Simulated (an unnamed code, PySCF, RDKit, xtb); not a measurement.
**Which structure has the formula CH3FGaO?**

Given the formula CH3FGaO (odd number of electrons) and nothing else, which arrangement of the atoms is the most stable in the gas at 298.15 K, and what are its properties?

Plan: many cheap relaxations first (GFN2-xTB), then density-functional screening, relaxation at B3LYP/6-31G*, vibrations and a final energy. The numbers are computed, not measured.

6 further runs of the same task are left out: 6 set aside as unsound or not needed.

### 1 Candidates

A program enumerates the bonding patterns with one Lewis structure each (two rings at most, one unusual centre or charged pair), with their diastereomers. O–O, O–halogen and N–halogen bonds and N–N–N chains are not drawn. That gives 20 candidates.

c050 O[C](F)[GaH2]; c059 [CH]=[O+][GaH2-][F]; c106 O[CH2][Ga][F]; c116 [CH2][Ga]([OH])[F]; c191 [O][CH2][GaH][F]; c204 [O][GaH][CH2]F; c256 F/[C]=[O+]\[GaH3-]; c317 [F][Ga@@H-]1[CH][OH+]1; c349 F[C]1[OH+][GaH2-]1; c393 O[C@H](F)[GaH]; c425 [O][C@H](F)[GaH2]; c451 [CH3][Ga]([O])[F]; c498 C[O][Ga][F]; c525 F[CH][O][GaH2]; c667 [OH][Ga][CH2]F; c680 FC[O][GaH]; c750 [CH2][O][GaH][F]; c766 F/[C]=[O+]/[GaH3-]; c898 O[CH][GaH][F]; c976 [OH][GaH][CH]F.

Candidates are built by distance geometry, with a force field where one applies, in up to four conformers (letters a to d). 10 starts with atoms placed at random are added, to find patterns that the rules miss.

### 2 Cheap relaxation of all starts

All 70 starts are relaxed the same way. One of them, c317a (enumerated, embedded by distance geometry and UFF), in full:

Input file start.xyz:

```xyz
7
c317a
C      1.427518     0.227125    -2.743325
F      4.025060    -1.412640    -1.807188
Ga     2.327767    -1.499504    -2.400807
O      1.229345    -0.317490    -1.502342
H      1.564845    -2.940773    -2.418827
H      0.550756     0.000560    -3.316964
H      1.906232     0.172661    -0.961734
```

Launch:

```console
$ xtb start.xyz --gfn 2 --opt --uhf 1
```

Output, cut to the lines that bear on the results:

```text
* xtb version 6.7.1
[...]
          :  # basis functions                  25          :
[...]
          :  # electrons                        23          :
[...]
          :  Hamiltonian                  GFN2-xTB          :
[...]
          :  net charge                          0          :
          :  unpaired electrons                  1          :
[...]
   *** convergence criteria satisfied after 11 iterations ***
[...]
   *** GEOMETRY OPTIMIZATION CONVERGED AFTER 26 ITERATIONS ***
[...]
   *** convergence criteria satisfied after 3 iterations ***
[...]
         ::                     SUMMARY                     ::
         :::::::::::::::::::::::::::::::::::::::::::::::::::::
         :: total energy             -13.638021461400 Eh    ::
         :: gradient norm              0.000263271634 Eh/a0 ::
         :: HOMO-LUMO gap              2.457360806429 eV    ::
         ::.................................................::
         :: SCC energy               -13.692861777919 Eh    ::
         :: -> isotropic ES            0.043959496521 Eh    ::
         :: -> anisotropic ES         -0.000961249535 Eh    ::
         :: -> anisotropic XC         -0.000241258760 Eh    ::
         :: -> dispersion             -0.002797838399 Eh    ::
         :: repulsion energy           0.054840316519 Eh    ::
         :: add. restraining           0.000000000000 Eh    ::
         :: total charge              -0.000000000000 e     ::
         :::::::::::::::::::::::::::::::::::::::::::::::::::::
[...]
        12        1.0000           -0.3422788              -9.3139 (HOMO)
        13                         -0.2519725              -6.8565 (LUMO)
[...]
          | TOTAL ENERGY              -13.638021461400 Eh   |
          | GRADIENT NORM               0.000263271634 Eh/α |
          | HOMO-LUMO GAP               2.457360806429 eV   |
           -------------------------------------------------
[...]
```

### 3 The minima found

70 of the 70 relaxations converged; 35 ended on a minimum already found. 35 distinct structures remain, the lowest 22 here:

```csv
label,start,SMILES after,spin,energy (kcal/mol),note
c498c,drawn,C[O][Ga][F],doublet,0.0,
c498a,drawn and random,C[O][Ga][F],doublet,0.9,
c138,random,[CH2]O.[F][Ga],doublet,18.3,fell apart
c106b,drawn,[CH2][OH].[F][Ga] ‡,doublet,18.5,loosely bound
c441,random and drawn,[CH2][O][GaH][F],doublet,32.1,
c750c,drawn,[CH2][O][GaH][F] ‡,doublet,32.1,
c750a,drawn,[CH2][O][GaH][F] ‡,doublet,32.4,
c364,random,[OH][Ga][CH2]F,doublet,39.3,
c667a,drawn,[OH][Ga][CH2]F,doublet,39.4,
c667b,drawn,[OH][Ga][CH2]F,doublet,39.5,
c680c,drawn,FC[O][GaH],doublet,40.4,
c680a,drawn,FC[O][GaH],doublet,41.1,
c116c,drawn and random,[CH2][Ga]([OH])[F],doublet,41.9,
c191c,drawn,[F][GaH]1[CH2][O]1 ‡,doublet,44.3,bonds changed
c386,random,[CH2]F.[OH][Ga],doublet,48.4,fell apart
c451a,drawn and random,[CH3][Ga]([O])[F] ‡,doublet,55.8,
c040,random and drawn,O[CH][GaH][F],doublet,58.8,
c898a,drawn,O[CH][GaH][F],doublet,61.3,
c898c,drawn,O[CH][GaH][F],doublet,61.9,
c898d,drawn,O[CH][GaH][F],doublet,62.1,
c059c,drawn,[CH]=[O+][GaH2-][F],doublet,62.7,
c425b,drawn,[CH]1[O][GaH2][F]1 ‡,doublet,69.0,bonds changed
```

‡ marks the bonded skeleton alone, with all bonds drawn single: no Lewis structure was assigned that passes a check against the bond lengths.

GFN2-xTB has no spin polarisation, so it can't rank spin states and is rough for open shells.

### 4 Screening with a density functional

A choice of the minima (the low ones first, few conformers of a pattern, up to a cap) and the lowest that fell apart get a single point at r2SCAN-D4/def2-SVP on the tight-binding geometry, and one at HF/STO-3G for comparison. Within 40 kcal/mol but not screened, among others: c750a, c667b. The first, c498c:

Input file input.yaml:

```yaml
crystal:
  periodic: [false, false, false]
  atoms:
    - {symbol: C, position_ang: [0.387734, -2.005072, -1.878892]}
    - {symbol: F, position_ang: [2.843642, 1.548454, -3.175055]}
    - {symbol: Ga, position_ang: [2.516381, -0.251519, -3.244213]}
    - {symbol: O, position_ang: [1.100770, -0.862087, -2.235298]}
    - {symbol: H, position_ang: [-0.100478, -2.470111, -2.740597]}
    - {symbol: H, position_ang: [-0.392098, -1.676530, -1.179820]}
    - {symbol: H, position_ang: [1.017669, -2.738303, -1.365918]}
basis:
  gaussian: {orbitals: def2-SVP}
magnetization: {spin_polarized: true, initial_magnetization: 1}
hamiltonian: {xc: r2scan, dispersion: d4}
scf: {lower_state_search: off}
output: {orbitals: {seedname: orbitals}}
```

Launch:

```console
$ dft run input.yaml --threads 1 --pin off --max-ram 2610MiB --events-out events.jsonl --progress --plain --runs-dir runs
```

Output, cut to the lines that bear on the results:

```text
Warning: RAYON_NUM_THREADS=1 ignored (pool sized by the plan → 1); use --threads N
Functional definition: r2SCAN
  name "r2SCAN"
[...]
978 factors; their error is unknown
[...]
mean field -58213.91590599 eV, -2139.3219507357 hartree, gradient 8.3e-6 eV, S^2 0.755334; 0 other end points of the search recorded, 0 dependent functions left out
reference -58213.91592040 eV, -2139.3219512653 hartree; 29, 28 occupied and 60, 61 virtual orbitals, 978 factors
Total energy: -58213.94061662 eV, -2139.3228588344 hartree
Checks for a lower state left out: stability, starts, cluster_reference, orbital_swaps, neighbouring_geometries, increment
```

Wall time 3.6 s (1 thread of Intel Xeon Platinum 8375C at 2.90GHz (Ice Lake), shared host).

Relative energies in kcal/mol, each column from its lowest structure that stays in one piece:

```csv
label,SMILES,spin,GFN2-xTB,HF/STO-3G,r2SCAN-D4/def2-SVP
c498c,C[O][Ga][F],doublet,0.0,13.4,0.0
c498a,C[O][Ga][F],doublet,0.9,0.0,1.3
c106b,[CH2][OH].[F][Ga] ‡,doublet,18.5,40.3,12.9
c138,[CH2]O.[F][Ga],doublet,18.3,47.5,17.3
c441,[CH2][O][GaH][F],doublet,32.1,78.1,32.1
c750c,[CH2][O][GaH][F] ‡,doublet,32.1,78.1,32.6
c667a,[OH][Ga][CH2]F,doublet,39.4,29.5,36.6
c364,[OH][Ga][CH2]F,doublet,39.3,36.2,36.8
```

‡ marks the bonded skeleton alone, with all bonds drawn single: no Lewis structure was assigned that passes a check against the bond lengths.

### 5 A second chance for lost patterns

Some ordinary bonding patterns rearranged or fell apart under GFN2-xTB. Their starts are relaxed at r2SCAN-D4/def2-SVP instead (label ending in r). The first, c106ar:

Input file input.yaml:

```yaml
crystal:
  periodic: [false, false, false]
  atoms:
    - {symbol: C, position_ang: [1.929495, -0.251578, -2.292232]}
    - {symbol: F, position_ang: [3.460173, -2.313701, -2.145385]}
    - {symbol: Ga, position_ang: [1.820517, -2.369631, -2.969732]}
    - {symbol: O, position_ang: [0.796556, -0.281114, -1.478465]}
    - {symbol: H, position_ang: [1.008159, -0.988639, -0.773988]}
    - {symbol: H, position_ang: [1.575884, -0.232785, -3.367978]}
    - {symbol: H, position_ang: [2.498533, 0.635200, -2.129253]}
basis:
  gaussian:
    orbitals: def2-SVP
output: {orbitals: {seedname: orbitals}}
total_charge: 0
magnetization:
  spin_polarized: true
  initial_magnetization: 1
hamiltonian:
  xc: r2scan
  dispersion: d4
relax:
  f_tol: 0.01
```

Launch:

```console
$ dft run input.yaml --threads 1 --pin off --max-ram 2610MiB --events-out events.jsonl --progress --plain --runs-dir runs
```

Output, cut to the lines that bear on the results:

```text
Warning: RAYON_NUM_THREADS=1 ignored (pool sized by the plan → 1); use --threads N
[...]
[... 2 set-up lines as earlier in the session ...]
[...]
978 factors; their error is unknown
[...]
mean field -58211.94599827 eV, -2139.2495579623 hartree, gradient 7.6e-5 eV, S^2 0.756989; 0 other end points of the search recorded, 0 dependent functions left out
[...]
reference -58211.94601105 eV, -2139.2495584318 hartree; 29, 28 occupied and 60, 61 virtual orbitals, 978 factors
[...]
Atom 2 at     2.483538    -2.132115    -3.166752 Å, force    -0.000879    -0.002106    -0.008322 eV/Å
Atom 3 at     0.973453    -0.541016    -1.424064 Å, force     0.002220     0.003555    -0.007645 eV/Å
Atom 4 at     1.585691    -1.082102    -0.884505 Å, force     0.000811    -0.005880     0.005938 eV/Å
Atom 5 at     1.000522     0.265804    -3.307581 Å, force     0.000560    -0.001598     0.000023 eV/Å
Atom 6 at     2.601198     0.358896    -2.410267 Å, force     0.000849    -0.001367     0.000214 eV/Å
Dipole moment:     0.061586     0.265754    -0.290275 e Å
```

Wall time 97 s (1 thread of Intel Xeon Platinum 8375C at 2.90GHz (Ice Lake), shared host).

Energies at r2SCAN-D4/def2-SVP after that relaxation, from the lowest structure of the screen (which was not relaxed at this level):

```csv
label,SMILES,spin,energy (kcal/mol)
c106ar,[OH][CH2][Ga][F] ‡,doublet,9.4
c393ar,O[C@H](F)[GaH],doublet,51.6
c425ar,[F][CH]1[O][GaH2]1 ‡,doublet,40.0
```

‡ marks the bonded skeleton alone, with all bonds drawn single: no Lewis structure was assigned that passes a check against the bond lengths.

### 6 Relaxing the best candidates

4 candidates are relaxed at B3LYP/6-31G* (chosen among the lowest in one piece). The first, c498c:

Input file input.yaml:

```yaml
crystal:
  periodic: [false, false, false]
  atoms:
    - {symbol: C, position_ang: [0.387734, -2.005072, -1.878892]}
    - {symbol: F, position_ang: [2.843642, 1.548454, -3.175055]}
    - {symbol: Ga, position_ang: [2.516381, -0.251519, -3.244213]}
    - {symbol: O, position_ang: [1.100770, -0.862087, -2.235298]}
    - {symbol: H, position_ang: [-0.100478, -2.470111, -2.740597]}
    - {symbol: H, position_ang: [-0.392098, -1.676530, -1.179820]}
    - {symbol: H, position_ang: [1.017669, -2.738303, -1.365918]}
basis:
  gaussian: {orbitals: 6-31G_st_-spherical.json}
magnetization: {spin_polarized: true, initial_magnetization: 1}
hamiltonian: {xc: {name: B3LYP}}
relax: {f_tol: 0.003}
```

The basis set 6-31G* is read from a file made from the Basis Set Exchange's data (not shown).

Launch:

```console
$ dft run input.yaml --threads 1 --pin off --max-ram 2610MiB --events-out events.jsonl --progress --plain --runs-dir runs
```

Output, cut to the lines that bear on the results:

```text
Warning: RAYON_NUM_THREADS=1 ignored (pool sized by the plan → 1); use --threads N
[...]
Functional definition: B3LYP
  name "B3LYP"
[...]
878 factors; integrals over basis functions are off by at most 3.8e-4 eV
[...]
mean field -58221.74634572 eV, -2139.6097140880 hartree, gradient 4.4e-5 eV, S^2 0.754118; 0 other end points of the search recorded, 0 dependent functions left out
[...]
Atom 2 at     2.417278    -0.339453    -3.185514 Å, force    -0.000543    -0.000476    -0.000200 eV/Å
Atom 3 at     0.977747    -0.671105    -2.099127 Å, force     0.000432    -0.000210     0.000600 eV/Å
Atom 4 at     0.005499    -2.391111    -2.805969 Å, force     0.000860     0.000109     0.000435 eV/Å
Atom 5 at    -0.424429    -1.816842    -1.181734 Å, force     0.000059     0.000565    -0.000289 eV/Å
Atom 6 at     1.119022    -2.657029    -1.434715 Å, force    -0.000170     0.000617    -0.000599 eV/Å
Dipole moment:    -0.087835    -0.652983    -0.051427 e Å
```

Wall time 35 s (1 thread of Intel Xeon Platinum 8375C at 2.90GHz (Ice Lake), shared host).

Energy change by step (eV): 0.0000, -0.0911, -0.1521, -0.1587, -0.1593, -0.1593, -0.1593.

After the run. Bond lengths: F2–Ga3 1.771 Å, C1–O4 1.418 Å, Ga3–O4 1.834 Å, C1–H5 1.098 Å, C1–H6 1.097 Å, C1–H7 1.098 Å. Angles: F2–Ga3–O4 113.0°, C1–O4–Ga3 124.7°, O4–C1–H5 112.4°, O4–C1–H6 107.0°, O4–C1–H7 112.5°, H5–C1–H6 108.0°, H5–C1–H7 108.8°, H6–C1–H7 108.0°.

### 7 The relaxed candidates

```csv
label,spin,r2SCAN-D4/def2-SVP (kcal/mol),"B3LYP/6-31G*, relaxed (kcal/mol)",time,note
c498c,doublet,0.0,0.0,35 s,
c498a,doublet,1.3,1.8,45 s,
c106b,doublet,12.9,12.8,57 s,same minimum as c106ar
c106ar,doublet,9.4,12.8,58 s,rearranged to [CH2]O.[F][Ga]
```

c498c: Bond lengths: F2–Ga3 1.771 Å, C1–O4 1.418 Å, Ga3–O4 1.834 Å, C1–H5 1.098 Å, C1–H6 1.097 Å, C1–H7 1.098 Å. Angles: F2–Ga3–O4 113.0°, C1–O4–Ga3 124.7°, O4–C1–H5 112.4°, O4–C1–H6 107.0°, O4–C1–H7 112.5°, H5–C1–H6 108.0°, H5–C1–H7 108.8°, H6–C1–H7 108.0°.

c498a: Bond lengths: F2–Ga3 1.780 Å, C1–O4 1.431 Å, Ga3–O4 1.824 Å, C1–H5 1.097 Å, C1–H6 1.097 Å, C1–H7 1.097 Å. Angles: F2–Ga3–O4 115.7°, C1–O4–Ga3 117.9°, O4–C1–H5 113.0°, O4–C1–H6 109.0°, O4–C1–H7 109.0°, H5–C1–H6 108.5°, H5–C1–H7 108.5°, H6–C1–H7 108.8°.

c106b: Bond lengths: F2–Ga3 1.859 Å, C1–O4 1.353 Å, O4–H5 0.990 Å, C1–H6 1.086 Å, C1–H7 1.094 Å. Angles: C1–O4–H5 106.0°, O4–C1–H6 113.6°, O4–C1–H7 117.6°, H6–C1–H7 117.0°.

c106ar: Bond lengths: F2–Ga3 1.859 Å, C1–O4 1.353 Å, O4–H5 0.990 Å, C1–H6 1.086 Å, C1–H7 1.094 Å. Angles: C1–O4–H5 106.0°, O4–C1–H6 113.6°, O4–C1–H7 117.6°, H6–C1–H7 116.9°.

### 8 Are they minima? Harmonic frequencies

Harmonic vibrations at B3LYP/6-31G* test each finalist and give the zero-point energy and the thermal terms. The first, c498c:

Input file input.yaml:

```yaml
crystal:
  periodic: [false, false, false]
  atoms:
    - {symbol: C, position_ang: [0.407564, -1.951075, -1.883605]}
    - {symbol: F, position_ang: [2.870939, 1.371447, -3.229128]}
    - {symbol: Ga, position_ang: [2.417278, -0.339453, -3.185514]}
    - {symbol: O, position_ang: [0.977747, -0.671105, -2.099127]}
    - {symbol: H, position_ang: [0.005499, -2.391111, -2.805969]}
    - {symbol: H, position_ang: [-0.424429, -1.816842, -1.181734]}
    - {symbol: H, position_ang: [1.119022, -2.657029, -1.434715]}
basis:
  gaussian:
    orbitals: 6-31G_st_-spherical.json
magnetization:
  spin_polarized: true
  initial_magnetization: 1
hamiltonian:
  xc: {name: B3LYP}
scf:
  lower_state_search: off
phonons: {}
```

The basis set 6-31G* is read from a file made from the Basis Set Exchange's data (not shown).

Launch:

```console
$ dft run input.yaml --threads 1 --pin off --max-ram 2610MiB --events-out events.jsonl --progress --plain --runs-dir runs
```

Output, cut to the lines that bear on the results:

```text
Warning: RAYON_NUM_THREADS=1 ignored (pool sized by the plan → 1); use --threads N
[... 2 set-up lines as earlier in the session ...]
[...]
879 factors; integrals over basis functions are off by at most 3.8e-4 eV
[...]
mean field -58221.90563649 eV, -2139.6155679161 hartree, gradient 2.2e-6 eV, S^2 0.753680; 0 other end points of the search recorded, 0 dependent functions left out
[...]
Atom 5 at    -0.424429    -1.816842    -1.181734 Å, force     0.000067     0.000564    -0.000297 eV/Å
Atom 6 at     1.119022    -2.657029    -1.434715 Å, force    -0.000165     0.000614    -0.000595 eV/Å
Dipole moment:    -0.087834    -0.652983    -0.051427 e Å
Vibrations: 62.84 103.34 130.66 250.56 514.74 655.61 1080.68 1181.79 1182.87 1497.72 1518.96 1530.06 3016.93 3077.45 3094.61 cm⁻¹, zero-point energy 1.171579 eV
Checks for a lower state left out: stability, starts, cluster_reference, orbital_swaps, neighbouring_geometries, increment
```

It took 1.9 min on 1 thread of Intel Xeon Platinum 8375C at 2.90GHz (Ice Lake), shared host.

### 9 Zero-point energy and free-energy terms

At 298.15 K and 1 atm, ideal gas, rigid rotor and harmonic oscillator:

```csv
label,SMILES,spin,point group,lowest mode (cm⁻¹),zero-point (kcal/mol),G − E (kcal/mol)
c498c,C[O][Ga][F],doublet,Cs,63,27.0,7.3
c498a,C[O][Ga][F],doublet,Cs,64,27.1,7.3
c106ar,[CH2]O.[F][Ga],doublet,C1,107,26.6,6.8
```

Chiral structures get −RT ln 2 for their mirror image.

### 10 Energies at the top level

Each finalist gets a single point at CCSD(T)/def2-SVP + MP2/def2-TZVPP - MP2/def2-SVP.

c498c, CCSD(T)/def2-SVP:

Changes to input.yaml since step 8:

```diff
@@ -11,11 +11,5 @@
 basis:
-  gaussian:
-    orbitals: 6-31G_st_-spherical.json
-magnetization:
-  spin_polarized: true
-  initial_magnetization: 1
-hamiltonian:
-  xc: {name: B3LYP}
-scf:
-  lower_state_search: off
-phonons: {}
+  gaussian: {orbitals: def2-SVP}
+magnetization: {spin_polarized: true, initial_magnetization: 1}
+correlation: {method: ccsd_t, frozen_orbitals: {C: 1, H: 0, F: 1, Ga: 9, O: 1}}
+scf: {omitted_lower_state_checks: [cluster_reference]}
```

Launch:

```console
$ dft run input.yaml --threads 1 --pin off --max-ram 2610MiB --events-out events.jsonl --progress --plain --runs-dir runs
```

Output, cut to the lines that bear on the results:

```text
Warning: RAYON_NUM_THREADS=1 ignored (pool sized by the plan → 1); use --threads N
Functional definition: HF
  name "HF"
[...]
876 factors; integrals over basis functions are off by at most 1.5e-3 eV
[...]
mean field -58144.60247195 eV, -2136.7747290171 hartree, gradient 2.3e-6 eV, S^2 0.758108; 0 other end points of the search recorded, 0 dependent functions left out
12 core orbitals not correlated: weight in the atoms' cores, before any rotation towards them, 1.000 or more for the frozen orbitals, at most 0.000 for the correlated occupied ones
reference -58144.60247195 eV, -2136.7747290171 hartree; 17, 16 occupied and 60, 61 virtual orbitals, 876 factors
second order -19.25316327 eV of doubles, -0.00000000 eV of singles
cycle   1  -18.80307133 eV  change    4.5e-1 eV  update   1.3e-1
[...]
cycle  12  -19.52944241 eV  change   -2.1e-5 eV  update   1.6e-5
perturbative correction -0.52137011 eV, -0.0191599981 hartree
Total energy: -58164.65328447 eV, -2137.5115827863 hartree
Checks for a lower state left out: cluster_reference
```

Wall time 26 s (1 thread of Intel Xeon Platinum 8375C at 2.90GHz (Ice Lake), shared host); peak memory 0.66 GiB.

### 11 c498c at MP2/def2-TZVPP

Input file input.yaml:

```yaml
crystal:
  periodic: [false, false, false]
  atoms:
    - symbol: C
      position_ang: [0.407564, -1.951075, -1.883605]
    - symbol: F
      position_ang: [2.870939, 1.371447, -3.229128]
    - symbol: Ga
      position_ang: [2.417278, -0.339453, -3.185514]
    - symbol: O
      position_ang: [0.977747, -0.671105, -2.099127]
    - symbol: H
      position_ang: [0.005499, -2.391111, -2.805969]
    - symbol: H
      position_ang: [-0.424429, -1.816842, -1.181734]
    - symbol: H
      position_ang: [1.119022, -2.657029, -1.434715]
basis:
  gaussian:
    orbitals: def2-TZVPP
magnetization:
  spin_polarized: true
  initial_magnetization: 1
correlation:
  method: mp2
  frozen_orbitals: {C: 1, H: 0, F: 1, Ga: 9, O: 1}
```

Launch:

```console
$ dft run input.yaml --threads 1 --pin off --max-ram 2610MiB --events-out events.jsonl --progress --plain --runs-dir runs
```

Output, cut to the lines that bear on the results:

```text
Warning: RAYON_NUM_THREADS=1 ignored (pool sized by the plan → 1); use --threads N
[... 2 set-up lines as earlier in the session ...]
[...]
1153 factors; integrals over basis functions are off by at most 8.5e-4 eV
[...]
mean field -58158.64149202 eV, -2137.2906534888 hartree, gradient 2.3e-6 eV, S^2 0.758647; 0 other end points of the search recorded, 0 dependent functions left out
12 core orbitals not correlated: weight in the atoms' cores, before any rotation towards them, 1.000 or more for the frozen orbitals, at most 0.000 for the correlated occupied ones
reference -58158.64149202 eV, -2137.2906534888 hartree; 17, 16 occupied and 154, 155 virtual orbitals, 1153 factors
second order -23.55695119 eV of doubles, -0.00000000 eV of singles
Total energy: -58182.19844322 eV, -2138.1563554777 hartree
```

Wall time 7.2 s (1 thread of Intel Xeon Platinum 8375C at 2.90GHz (Ice Lake), shared host).

(Continued in part 2 of 2.)
